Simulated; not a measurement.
# Zirconium, beta-Sn type under PBE: from relaxation to bulk modulus, part 3 of 3

The plan for zirconium in the beta-Sn type structure: relax it, solve it on a dense k-mesh, switch on spin-orbit coupling, then scale the cell to 7 volumes from 88 to 112 % of the relaxed one and try a fit of the equation of state. The k-meshes are 12×12×8 for the relaxation; 18×18×10 for the dense run; 11×11×6 for spin-orbit coupling; 13×13×7 for the volumes.

DFT, PBE, plane waves (420 eV) with PAW, scalar-relativistic. The steps go on from the part before.

### Step 12. The equation of state

All volumes keep the relaxed shape and fractional coordinates.

| V (Å³/atom) | E − E₀ (meV/atom) | P from the stress (GPa) | P from the fit (GPa) |
| --- | --- | --- | --- |
| 20.596 | 115.9 | 14.63 | 14.58 |
| 21.532 | 48.1 | 8.89 | 8.82 |
| 22.469 | 11.0 | 4.06 | 3.98 |
| 23.405 | 0.0 | -0.01 | -0.10 |
| 24.341 | 10.9 | -3.44 | -3.54 |
| 25.277 | 40.3 | -6.32 | -6.44 |
| 26.213 | 85.2 | -8.74 | -8.89 |

Fit (Birch-Murnaghan, third order): V₀ = 23.381 Å³/atom, B₀ = 94 GPa, B₀′ = 3.3, largest residual 0.04 meV/atom.

Fit and stress differ a little: one follows E(σ → 0), the other the smeared free energy.

### Step 13. Outcome

What follows sums up all 3 parts.

| quantity | value |
| --- | --- |
| space group (spins left aside) | P6_3/mmc (No. 194) |
| conventional cell | a = 3.232 Å, c = 5.177 Å (c/a = 1.602) |
| volume | 23.405 Å³/atom |
| shortest distance | 3.189 Å |
| gap on the mesh | none (levels filled in part) |
| highest ELF outside the cores | 0.72, 2.17 Å from the nearest atom |
| V₀, B₀, B₀′ | 23.381 Å³/atom, 94 GPa, 3.3 |

**Reading.** From the guessed start the volume shrank by 4.3 % in 22 steps. The cell has left its prototype: it ends as hcp. What follows belongs to that structure, not to the type named at the start. The mesh has less symmetry than the lattice, which may have let the distortion in. Levels at the Fermi energy are filled in part, as in a metal. The total energy of the spin-orbit run lies -0.85 eV/atom from the scalar one, but the two kinds of run don't share a zero of energy: only differences within one kind count. The fitted modulus is 94 GPa; letting shape and positions relax at each volume could only lower it.

Run times: 10 timed runs behind this (inputs of 2 atoms) needed 16 s to 6.9 min of wall time each (median 21 s), on one thread of Intel Xeon Platinum 8259CL (Skylake/Cascade Lake). Among them: PBE equation of state (7 runs), 16 to 24 s each; PBE relaxation, 6.9 min. Launch command: `dft run input.yaml --threads 1 --pin off --max-ram 3584MiB --backend cpu --events-out ev --progress --plain --runs-dir out`. This isn't a like-for-like benchmark. The hosts were shared, so the times are rough. The program was a development build.
